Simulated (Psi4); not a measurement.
# C2H4Br2 (1,2-dibromoethane): B3LYP/6-31G(d) (spherical functions)

What is the energy change on altering one bond length of C2H4Br2 (1,2-dibromoethane) at B3LYP/6-31G* (spherical functions)? 

Program for the calculation: Psi4 1.11.

5 further runs of the same task are left out: 4 that didn't finish, 1 set aside as unsound or not needed. Runs told in other sessions of the task aren't counted.

### 1 Starting point

The species is C2H4Br2 (8 atoms), meant as a singlet with charge 0. SMILES: `BrCCBr`. Geometry: relaxed at PBE0-D4/def2-TZVP. This is one conformer, not always the lowest.

Bond lengths: Br1–C2 1.948 Å, C2–C3 1.500 Å, C3–Br4 1.948 Å, C2–H5 1.087 Å, C2–H6 1.087 Å, C3–H7 1.087 Å, C3–H8 1.087 Å. Some angles: Br1–C2–C3 109.0°, C2–C3–Br4 109.0°, Br1–C2–H5 106.6°, Br1–C2–H6 106.6°, C3–C2–H5 112.2°, C3–C2–H6 112.2°, C2–C3–H7 112.2°, C2–C3–H8 112.2°, Br4–C3–H7 106.6°, Br4–C3–H8 106.6°.

### 2 The energy at B3LYP/6-31G(d) (spherical functions)

c2h4br2.xyz

```xyz
8
C2H4Br2
Br     2.101900     0.871290    -0.358980
C      0.653840    -0.363310     0.056210
C     -0.653840     0.363310    -0.056200
Br    -2.101900    -0.871280     0.358970
H      0.836220    -0.727360     1.064110
H      0.731230    -1.182180    -0.654520
H     -0.731230     1.182180     0.654520
H     -0.836210     0.727370    -1.064110
```

run_ase.py

```python
import numpy as np
from ase.calculators.psi4 import Psi4
from ase.io import read

a = read('c2h4br2.xyz')
calc = Psi4(atoms=a, method='b3lyp', basis='6-31G*', memory='2200MB', num_threads=1, charge=0, multiplicity=1, label='calc')
calc.psi4.set_options({'puream': True, 'e_convergence': 1e-09, 'd_convergence': 1e-08, 'scf_type': 'pk', 'dft_radial_points': 99, 'dft_spherical_points': 590})
a.calc = calc

print(f'energy: {a.get_potential_energy():.6f} eV')
```

The run is started by

```bash
python run_ase.py
```

calc.dat:

```text
=> Loading Basis Set <=

    Name: 6-31G*
    Role: ORBITAL
    Keyword: BASIS

         ---------------------------------------------------------
                                   SCF
                              RKS Reference
                        1 Threads,   2098 MiB Core
         ---------------------------------------------------------

  ==> Geometry <==

    Molecular point group: c1
    Full point group: C1

    Geometry (in Angstrom), charge = 0, multiplicity = 1:

       Center              X                  Y                   Z               Mass
    ------------   -----------------  -----------------  -----------------  -----------------
         BR           2.101899945777     0.871285699842    -0.358976399684    78.918337600000
         C            0.653839945777    -0.363314300158     0.056213600316    12.000000000000
         C           -0.653840054223     0.363305699842    -0.056196399684    12.000000000000
         BR          -2.101900054223    -0.871284300158     0.358973600316    78.918337600000
         H            0.836219945777    -0.727364300158     1.064113600316     1.007825032230
         H            0.731229945777    -1.182184300158    -0.654516399684     1.007825032230
         H           -0.731230054223     1.182175699842     0.654523600316     1.007825032230
         H           -0.836210054223     0.727365699842    -1.064106399684     1.007825032230

  Running in c1 symmetry.

  Rotational constants: A =      0.95488  B =      0.01993  C =      0.01966 [cm^-1]
  Rotational constants: A =  28626.57851  B =    597.34548  C =    589.49883 [MHz]
  Nuclear repulsion =  419.586905501204001

  Charge       = 0
  Multiplicity = 1
  Electrons    = 86
  Nalpha       = 43
  Nbeta        = 43

  ==> Algorithm <==

  SCF Algorithm Type is PK.
  DIIS enabled.
  MOM disabled.
  Fractional occupation disabled.
  Guess Type is SAD.
  Energy threshold   = 1.00e-09
  Density threshold  = 1.00e-08
  Integral threshold = 1.00e-12

  ==> Primary Basis <==

  Basis Set: 6-31G*
    Blend: 6-31G*
    Number of shells: 44
    Number of basis functions: 100
    Number of Cartesian functions: 108
    Spherical Harmonics?: true
    Max angular momentum: 2

  ==> DFT Potential <==

   => LibXC <=

    Version 7.1.2

   => Composite Functional: B3LYP <=

    B3LYP Hyb-GGA Exchange-Correlation Functional

    Deriv               =              1
    GGA                 =           TRUE
    Meta                =          FALSE

    Exchange Hybrid     =           TRUE
    MP2 Hybrid          =          FALSE

   => Exchange Functionals <=

    0.0800   Slater exchange
    0.7200         Becke 88

   => Exact (HF) Exchange <=

    0.2000               HF

   => Correlation Functionals <=

    0.1900   Vosko, Wilk & Nusair (VWN5_RPA)
    0.8100   Lee, Yang & Parr

   => LibXC Density Thresholds  <==

    XC_HYB_GGA_XC_B3LYP:  1.00E-15

   => Molecular Quadrature <=

    Radial Scheme          =       TREUTLER
    Pruning Scheme         =           NONE
    Nuclear Scheme         =       TREUTLER

    Blocking Scheme        =         OCTREE
    BS radius alpha        =              1
    Pruning alpha          =              1
    Radial Points          =             99
    Spherical Points       =            590
    Total Points           =         434200
    Total Blocks           =           3114
    Max Points             =            256
    Max Functions          =             80
    Weights Tolerance      =       1.00E-15

  ==> Integral Setup <==

  Using in-core PK algorithm.
   Calculation information:
      Number of atoms:                   8
      Number of AO shells:              44
      Number of primitives:            132
      Number of atomic orbitals:       108
      Number of basis functions:       100

      Integral cutoff                 1.00e-12
      Number of threads:                 1

  Performing in-core PK
  Using 25507550 doubles for integral storage.
  We computed 394703 shell quartets total.
  Whereas there are 490545 unique shell quartets.

  ==> DiskJK: Disk-Based J/K Matrices <==

    J tasked:                  Yes
    K tasked:                  Yes
    wK tasked:                  No
    Memory [MiB]:              762
    Schwarz Cutoff:          1E-12

  Cached 50.0% of DFT collocation blocks in 0.409 [GiB].

  Minimum eigenvalue in the overlap matrix is 8.3556492825E-03.
  Reciprocal condition number of the overlap matrix is 1.6379554480E-03.
    Using symmetric orthogonalization.

  ==> Pre-Iterations <==

  SCF Guess: Superposition of Atomic Densities via on-the-fly atomic UHF (no occupation information).

   -------------------------
    Irrep   Nso     Nmo
   -------------------------
     A        100     100
   -------------------------
    Total     100     100
   -------------------------

  ==> Iterations <==

                        Total Energy        Delta E     RMS |[F,P]|

   @RKS iter SAD: -5223.13918359363925   -5.22314e+03   0.00000e+00
   @RKS iter   1: -5225.75524833282270   -2.61606e+00   2.05251e-02 DIIS/ADIIS
   @RKS iter   2: -5225.85554570708064   -1.00297e-01   1.79470e-02 DIIS/ADIIS
   @RKS iter   3: -5226.36413900005027   -5.08593e-01   1.28466e-03 DIIS/ADIIS
   @RKS iter   4: -5226.37151536908641   -7.37637e-03   5.97982e-04 DIIS/ADIIS
   @RKS iter   5: -5226.37341383237617   -1.89846e-03   1.16295e-04 DIIS/ADIIS
   @RKS iter   6: -5226.37348475196268   -7.09196e-05   6.90508e-06 DIIS
   @RKS iter   7: -5226.37348499488871   -2.42926e-07   1.85206e-06 DIIS
   @RKS iter   8: -5226.37348501744145   -2.25527e-08   1.37973e-07 DIIS
   @RKS iter   9: -5226.37348501754150   -1.00044e-10   3.70017e-08 DIIS
   @RKS iter  10: -5226.37348501755514   -1.36424e-11   5.54418e-09 DIIS
  Energy and wave function converged.

  ==> Post-Iterations <==

   Electrons on quadrature grid:
      Ntotal   =   86.0000012869 ; deviation = 1.287e-06

    Orbital Energies [Eh]
    ---------------------

    Doubly Occupied:

       1A   -482.820159     2A   -482.820155     3A    -62.515781
       4A    -62.515774     5A    -56.335126     6A    -56.335125
       7A    -56.331475     8A    -56.331474     9A    -56.331392
      10A    -56.331391    11A    -10.254984    12A    -10.254806
      13A     -8.712629    14A     -8.712626    15A     -6.542590
      16A     -6.542589    17A     -6.529836    18A     -6.529833
      19A     -6.529507    20A     -6.529506    21A     -2.636552
      22A     -2.636539    23A     -2.632985    24A     -2.632981
      25A     -2.632726    26A     -2.632712    27A     -2.622635
      28A     -2.622634    29A     -2.622633    30A     -2.622633
      31A     -0.861188    32A     -0.802448    33A     -0.716123
      34A     -0.634399    35A     -0.510713    36A     -0.447331
      37A     -0.442763    38A     -0.414944    39A     -0.369364
      40A     -0.296817    41A     -0.293329    42A     -0.289408
      43A     -0.287659

    Virtual:

      44A     -0.028862    45A      0.004500    46A      0.102283
      47A      0.111870    48A      0.118823    49A      0.156875
      50A      0.171660    51A      0.262859    52A      0.264153
      53A      0.304554    54A      0.318470    55A      0.323600
      56A      0.349025    57A      0.360278    58A      0.383079
      59A      0.435095    60A      0.457554    61A      0.496734
      62A      0.499784    63A      0.520715    64A      0.578353
      65A      0.595952    66A      0.605070    67A      0.641604
      68A      0.710880    69A      0.729059    70A      0.758756
      71A      0.809542    72A      0.835330    73A      0.836290
      74A      0.838652    75A      0.874185    76A      0.948063
      77A      0.949122    78A      1.070560    79A      1.167601
      80A      1.460767    81A      1.489859    82A      1.570192
      83A      1.867514    84A      1.920668    85A      1.933295
      86A      2.148835    87A      2.213610    88A      2.215610
      89A      2.315891    90A      2.559785    91A      4.708262
      92A      4.713345    93A      4.715864    94A      4.724734
      95A      4.764419    96A      4.769728    97A      4.784716
      98A      4.809918    99A      4.933456   100A      4.979388

    Final Occupation by Irrep:
              A
    DOCC [    43 ]
    NA   [    43 ]
    NB   [    43 ]

  @RKS Final Energy: -5226.37348501755514

   => Energetics <=

    Nuclear Repulsion Energy =            419.5869055012040008
    One-Electron Energy =               -8104.7956255282388156
    Two-Electron Energy =                2615.6928043140092086
    DFT Exchange-Correlation Energy =    -156.8575693045293633
    Empirical Dispersion Energy =           0.0000000000000000
    VV10 Nonlocal Energy =                  0.0000000000000000
    Total Energy =                      -5226.3734850175551401

Computation Completed

Properties will be evaluated at   0.000000,   0.000000,   0.000000 [a0]

Properties computed using the SCF density matrix

 Multipole Moments:

 ------------------------------------------------------------------------------------
     Multipole            Electronic (a.u.)      Nuclear  (a.u.)        Total (a.u.)
 ------------------------------------------------------------------------------------

 L = 1.  Multiply by 2.5417464519 to convert [e a0] to [Debye]
 Dipole X            :         -0.0000184            0.0000101           -0.0000083
 Dipole Y            :          0.0000117           -0.0000185           -0.0000069
 Dipole Z            :         -0.0000298            0.0000371            0.0000073
 Magnitude           :                                                    0.0000130

 ------------------------------------------------------------------------------------

	total time  =         26 seconds =       0.43 minutes
```

Standard output:

```text
energy: -142216.866408 eV
```

Run time: 29 s. Hardware: 1 thread of Intel Xeon Platinum 8175M at 2.50GHz (Skylake/Cascade Lake), shared host; peak memory 0.9 GiB.

[end of part 1 of 2]
